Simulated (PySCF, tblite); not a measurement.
**C7H7B: geometry, infrared bands and NMR shifts**

Wanted: the infrared bands and NMR shifts of C7H7B (`BC#C/C=C(/C)C#C`), by calculation.

The runs use tblite 0.8.0 and PySCF 2.14.0, with density-fitted response routines of our own; the level of theory stands in each step. All values are computed, except where a source is named. Atoms count from 0, in the outputs and in this text.

**1. Starting geometry**

15 atoms, charge 0, multiplicity 1; geometry from: force field or distance geometry start.

Bonds of the start (Å): B0–C1 1.54, C1–C2 1.20, C2–C3 1.44, C3–C4 1.32, C4–C5 1.50, C4–C6 1.44, C6–C7 1.21, B0–H8 1.20, B0–H9 1.19, C3–H10 1.08, C5–H11 1.13, C5–H12 1.09, C5–H13 1.09, C7–H14 1.07.

**2. Relaxing the molecule with GFN2-xTB**

What the job is given:

```
{"job": {"kind": "relax", "xc": "GFN2-xTB", "basis": "xTB"}, "charge": 0, "multiplicity": 1}
B      3.743500    -0.298800    -0.459000
C      2.224600    -0.576700    -0.438300
C      1.050500    -0.819100    -0.396100
C     -0.369300    -1.066700    -0.389500
C     -1.239300    -0.090300    -0.235300
C     -2.724800    -0.328000    -0.222300
C     -0.820000     1.282400    -0.109000
C     -0.458900     2.429500     0.034600
H      4.205300     0.024400     0.601800
H      4.481400    -0.962200    -1.108200
H     -0.742800    -2.075600    -0.480900
H     -3.056600     0.093000     0.766900
H     -2.998700    -1.380900    -0.274600
H     -3.148900     0.328300    -0.988500
H     -0.150500     3.448600     0.170900
```

Command:

```
$ OMP_NUM_THREADS=1 python probes_run.py task.json out
```

This one command runs all jobs of the session in turn.

Standard output:

```text
step      E/eV     max force
  0    -533.72944    2.880
  1    -533.76944    5.457
  2    -533.98030    1.267
  3    -534.05247    1.374
  4    -534.09086    2.507
  5    -534.14447    0.656
  6    -534.15473    0.327
  7    -534.16205    0.312
  8    -534.17104    0.270
  9    -534.17434    0.211
 10    -534.17738    0.166
 11    -534.17960    0.149
 12    -534.18157    0.129
 13    -534.18259    0.090
 14    -534.18317    0.069
 15    -534.18382    0.106
 16    -534.18493    0.154
 17    -534.18629    0.140
 18    -534.18729    0.087
 19    -534.18774    0.045
 20    -534.18797    0.047
 21    -534.18816    0.045
 22    -534.18833    0.028
 23    -534.18844    0.025
 24    -534.18852    0.027
 25    -534.18861    0.030
 26    -534.18870    0.027
 27    -534.18879    0.027
 28    -534.18888    0.024
 29    -534.18898    0.033
 30    -534.18909    0.028
 31    -534.18922    0.031
 32    -534.18937    0.028
 33    -534.18951    0.034
 34    -534.18965    0.034
 35    -534.18976    0.023
 36    -534.18987    0.025
 37    -534.18999    0.032
 38    -534.19014    0.043
 39    -534.19032    0.039
 40    -534.19052    0.049
 41    -534.19074    0.050
 42    -534.19103    0.056
 43    -534.19138    0.068
 44    -534.19168    0.047
 45    -534.19185    0.031
 46    -534.19197    0.026
 47    -534.19210    0.033
 48    -534.19223    0.032
 49    -534.19231    0.019
 50    -534.19237    0.020
 51    -534.19242    0.024
 52    -534.19252    0.040
 53    -534.19268    0.048
 54    -534.19284    0.036
 55    -534.19295    0.025
 56    -534.19302    0.022
 57    -534.19307    0.021
 58    -534.19314    0.013
 59    -534.19318    0.010
 60    -534.19321    0.013
 61    -534.19323    0.013
 62    -534.19326    0.011
 63    -534.19328    0.012
 64    -534.19331    0.013
 65    -534.19335    0.018
 66    -534.19341    0.028
 67    -534.19349    0.031
 68    -534.19359    0.029
 69    -534.19369    0.031
 70    -534.19381    0.029
 71    -534.19397    0.032
 72    -534.19417    0.040
 73    -534.19439    0.037
 74    -534.19456    0.048
 75    -534.19459    0.056
 76    -534.19477    0.025
 77    -534.19482    0.021
 78    -534.19492    0.022
 79    -534.19500    0.025
 80    -534.19509    0.020
 81    -534.19516    0.019
 82    -534.19521    0.017
 83    -534.19527    0.024
 84    -534.19534    0.034
 85    -534.19544    0.022
 86    -534.19554    0.021
 87    -534.19559    0.020
 88    -534.19567    0.022
 89    -534.19572    0.018
 90    -534.19576    0.011
 91    -534.19577    0.009
```

Step by step: (not every step is listed)

```
step  energy from step 0 (eV)  largest force (eV/Å)
   0                   0.0000                2.8800
   1                  -0.0400                5.4569
   2                  -0.2509                1.2673
   3                  -0.3230                1.3738
   4                  -0.3614                2.5069
   5                  -0.4150                0.6564
   6                  -0.4253                0.3269
   7                  -0.4326                0.3124
   8                  -0.4416                0.2702
  15                  -0.4544                0.1065
  22                  -0.4589                0.0279
  29                  -0.4595                0.0326
  36                  -0.4604                0.0251
  43                  -0.4619                0.0683
  50                  -0.4629                0.0195
  57                  -0.4636                0.0208
  64                  -0.4639                0.0132
  71                  -0.4645                0.0317
  78                  -0.4655                0.0223
  85                  -0.4660                0.0223
  86                  -0.4661                0.0206
  87                  -0.4662                0.0195
  88                  -0.4662                0.0216
  89                  -0.4663                0.0177
  90                  -0.4663                0.0110
  91                  -0.4663                0.0086
```

Close pairs (by a distance rule), those that changed most:

```
  bond  before (Å)  after (Å)  change (Å)
 B0–C1       1.544      1.489      -0.056
 C2–C3       1.441      1.399      -0.042
C5–H11       1.125      1.090      -0.035
 C3–C4       1.317      1.349      +0.032
 B0–H8       1.201      1.171      -0.030
 C4–C6       1.441      1.411      -0.029
C7–H14       1.073      1.049      -0.024
 C1–C2       1.200      1.217      +0.018
```

The final coordinates are the input of the step that follows.

**3. Infrared spectrum with GFN2-xTB**

What the job is given:

```
{"job": {"kind": "ir", "xc": "GFN2-xTB", "basis": "xTB"}, "charge": 0, "multiplicity": 1}
B      3.744809    -0.486145    -0.386113
C      2.267921    -0.672509    -0.380711
C      1.060224    -0.824415    -0.378210
C     -0.324187    -1.028525    -0.377381
C     -1.226371    -0.039903    -0.207080
C     -2.704112    -0.276848    -0.233583
C     -0.817899     1.296908    -0.011284
C     -0.512178     2.445769     0.163733
H      4.214724     0.439334     0.156263
H      4.425632    -1.267998    -0.932081
H     -0.664593    -2.045658    -0.535191
H     -3.162923     0.117734     0.672848
H     -2.927487    -1.338213    -0.314024
H     -3.151696     0.244934    -1.080262
H     -0.226277     3.443525     0.315509
```

Standard output:

```text
mode    cm-1     km/mol
  1      52.3      6.45
  2      66.4      0.47
  3      86.3      0.30
  4     110.6      0.19
  5     149.6      0.24
  6     229.5      0.40
  7     232.4      0.13
  8     235.6      1.77
  9     319.8      0.04
 10     403.9      0.34
 11     431.3      1.18
 12     513.0      4.89
 13     539.3      9.24
 14     656.5     15.20
 15     670.1      6.06
 16     784.9     16.53
 17     794.5    154.82
 18     822.0      4.04
 19     828.8     11.59
 20     861.3      2.67
 21    1014.5      9.04
 22    1020.4     10.84
 23    1137.9     36.60
 24    1180.8      1.19
 25    1256.8     91.68
 26    1330.7     11.28
 27    1398.5      5.66
 28    1465.9      4.85
 29    1476.7     14.87
 30    1608.8     57.28
 31    2232.0     94.07
 32    2251.7     87.45
 33    2615.2    223.31
 34    2643.7    128.42
 35    2998.0     21.12
 36    3017.0     21.87
 37    3028.7     25.99
 38    3040.6     40.47
 39    3396.1      4.39
```

Which atoms move in the most intense modes:

```
cm⁻¹  km/mol                               atoms
 794   154.8           H9 33 %, H8 33 %, B0 25 %
1257    91.7  B0 23 %, C4 17 %, C1 14 %, C2 13 %
1609    57.3                    C4 50 %, C3 44 %
2232    94.1  C6 31 %, C2 24 %, C1 23 %, C7 17 %
2252    87.5  C6 28 %, C2 27 %, C1 24 %, C7 15 %
2615   223.3                    H9 57 %, H8 39 %
2644   128.4           H8 53 %, H9 35 %, B0 11 %
3041    40.5                            H12 90 %
```

**4. Nuclear shieldings: PBE0/pcSseg-1**

Settings changed since step 3:

```diff
@@ -1,2 +1,2 @@
-{"job": {"kind": "ir", "xc": "GFN2-xTB", "basis": "xTB"}, "charge": 0, "multiplicity": 1}
+{"job": {"kind": "nmr", "xc": "PBE0", "basis": "pcSseg-1"}, "charge": 0, "multiplicity": 1}
 B      3.744809    -0.486145    -0.386113
```

With the program's defaults for keys left out, this is: GIAO PBE0/pcSseg-1 NMR shielding, non-relativistic, gas phase.

Standard output:

```text
coarse grid: 13032 points
cycle   1  E = -295.1358454384  dE =  1.096e+00  |g| = 4.375e-01  |ddm| = 4.023e+00
cycle   2  E = -295.1038214703  dE =  3.202e-02  |g| = 5.579e-01  |ddm| = 1.189e+00
cycle   3  E = -295.1753986344  dE = -7.158e-02  |g| = 2.263e-01  |ddm| = 6.819e-01
cycle   4  E = -295.1887321133  dE = -1.333e-02  |g| = 5.115e-02  |ddm| = 2.058e-01
cycle   5  E = -295.1892766100  dE = -5.445e-04  |g| = 2.482e-02  |ddm| = 6.193e-02
cycle   6  E = -295.1894240884  dE = -1.475e-04  |g| = 6.965e-03  |ddm| = 2.620e-02
cycle   7  E = -295.1894366854  dE = -1.260e-05  |g| = 2.142e-03  |ddm| = 6.964e-03
cycle   8  E = -295.1894377430  dE = -1.058e-06  |g| = 7.603e-04  |ddm| = 2.417e-03
final grid: 127272 points
cycle   9  E = -295.2392724646  dE = -3.488e-05  |g| = 6.157e-03  |ddm| = 8.580e-02
cycle  10  E = -295.2392686056  dE =  3.859e-06  |g| = 7.313e-03  |ddm| = 1.533e-02
cycle  11  E = -295.2392812194  dE = -1.261e-05  |g| = 2.817e-03  |ddm| = 8.155e-03
cycle  12  E = -295.2392832168  dE = -1.997e-06  |g| = 4.217e-04  |ddm| = 2.311e-03
cycle  13  E = -295.2392832508  dE = -3.395e-08  |g| = 1.994e-04  |ddm| = 4.559e-04
cycle  14  E = -295.2392832600  dE = -9.235e-09  |g| = 6.850e-05  |ddm| = 2.044e-04
cycle  15  E = -295.2392832613  dE = -1.266e-09  |g| = 2.059e-05  |ddm| = 6.907e-05
cycle  16  E = -295.2392832614  dE = -1.038e-10  |g| = 5.810e-06  |ddm| = 2.211e-05
converged SCF energy = -295.2392832614

GIAO shielding tensors (ppm)
atom      isotropic    diamagn.    paramagn.     s11        s22        s33       span
  0 B       36.628     197.157    -160.529    -29.614     -0.226    139.723    169.337
  1 C       66.801     257.906    -191.106     -9.997     -2.551    212.950    222.947
  2 C       35.544     256.117    -220.573    -19.303      4.506    121.429    140.732
  3 C       62.117     257.912    -195.795    -44.532     85.762    145.119    189.651
  4 C       39.051     262.355    -223.304    -74.117     37.194    154.076    228.193
  5 C      159.249     244.749     -85.500    143.577    147.715    186.455     42.877
  6 C      100.036     249.877    -149.841     -0.849      1.182    299.774    300.623
  7 C       83.029     261.716    -178.686     35.622     41.075    172.391    136.768
  8 H       24.949      31.452      -6.503     20.341     27.047     27.459      7.117
  9 H       24.973      29.942      -4.970     20.830     26.842     27.246      6.417
 10 H       25.174      31.385      -6.211     22.305     24.443     28.773      6.469
 11 H       29.459      26.812       2.646     25.684     28.028     34.664      8.979
 12 H       29.668      28.388       1.280     25.759     28.551     34.694      8.935
 13 H       29.423      26.164       3.259     25.843     27.600     34.828      8.985
 14 H       28.059      35.387      -7.328     24.570     25.265     34.341      9.771
```

Run time: 43 s. Hardware: 1 thread of Arm Neoverse N1, shared host; peak memory 0.76 GiB.

The references, computed at this level on geometries of the same kind, shield at (ppm): 1H TMS 31.72, 13C TMS 186.9, 11B BF3·OEt2 100.1. Their shielding less the atom's gives the shift. The references are single molecules in the gas phase. Atoms listed in one row are averaged.

```
        atoms                           environment  σ (ppm)  δ (ppm)  δ scaled to CDCl3
           C2                         alkyne carbon     35.5    151.4              145.8
           C4       fully substituted alkene carbon     39.1    147.9              142.4
           C3                             alkene CH     62.1    124.8              119.9
           C1                         alkyne carbon     66.8    120.1              115.3
           C7                terminal alkyne carbon     83.0    103.9               99.5
           C6                         alkyne carbon    100.0     86.9               82.9
           C5                 allylic methyl carbon    159.2     27.7               25.1
       H8, H9       hydrogen on a boron bonded to C    24.96     6.76                  –
          H10              hydrogen on an alkene CH    25.17     6.54               6.27
          H14  hydrogen on a terminal alkyne carbon    28.06     3.66               3.55
H11, H12, H13  hydrogen on an allylic methyl carbon    29.52     2.20               2.18
           B0                boron bonded to C, 2 H     36.6     63.4                  –
```

The scaled column applies a straight-line fit of computed shieldings to shifts measured in CDCl3 (root-mean-square error 0.16 ppm for H, 1.9 ppm for C).

The run also stored atomic charges by several schemes (e):

```
atoms  Mulliken    IAO  Hirshfeld  ESP fit
   B0      0.13  -0.01       0.13     0.39
   C1     -0.25  -0.14      -0.12    -0.26
   C2      0.19   0.01      -0.02     0.01
   C3     -0.13  -0.17      -0.04    -0.26
   C4     -0.37   0.05       0.05     0.32
   C5     -0.14  -0.42      -0.11    -0.60
   C6      0.44  -0.03      -0.04    -0.01
   C7     -0.40  -0.20      -0.08    -0.39
```

Mayer bond orders: B0–C1 1.23, C1–C2 2.18, C2–C3 1.12, C3–C4 1.72, C4–C5 1.07, C4–C6 1.04, C6–C7 2.29.

**5. What came out**

| quantity | value |
| --- | --- |
| strongest single infrared mode (GFN2-xTB) | 2615 cm⁻¹, 223 km/mol |
| zero-point energy (GFN2-xTB) | 67.0 kcal/mol |
| 13C shifts against TMS (PBE0/pcSseg-1) | 151.4, 147.9, 124.8, 120.1, 103.9, 86.9, 27.7 ppm |
| 1H shifts against TMS (PBE0/pcSseg-1, means over atoms taken as alike) | 6.76, 6.54, 3.66, 2.20 ppm |
| 11B shifts against BF3·OEt2 (PBE0/pcSseg-1) | 63.4 ppm |

**Reading.** Over 91 steps the energy fell by 0.466 eV; of the close pairs, B0–C1 changed most, 1.544 to 1.489 Å. No mode is imaginary among the 39: a minimum at this level. The strongest single mode, at 2615 cm⁻¹, moves mainly H9 and H8. Unscaled tight-binding wavenumbers are off by several per cent, some by more. Its intensities can rank the bands wrongly. At PBE0/pcSseg-1: Shielding is most anisotropic at C6 (span 301 ppm, paramagnetic term -150 ppm).
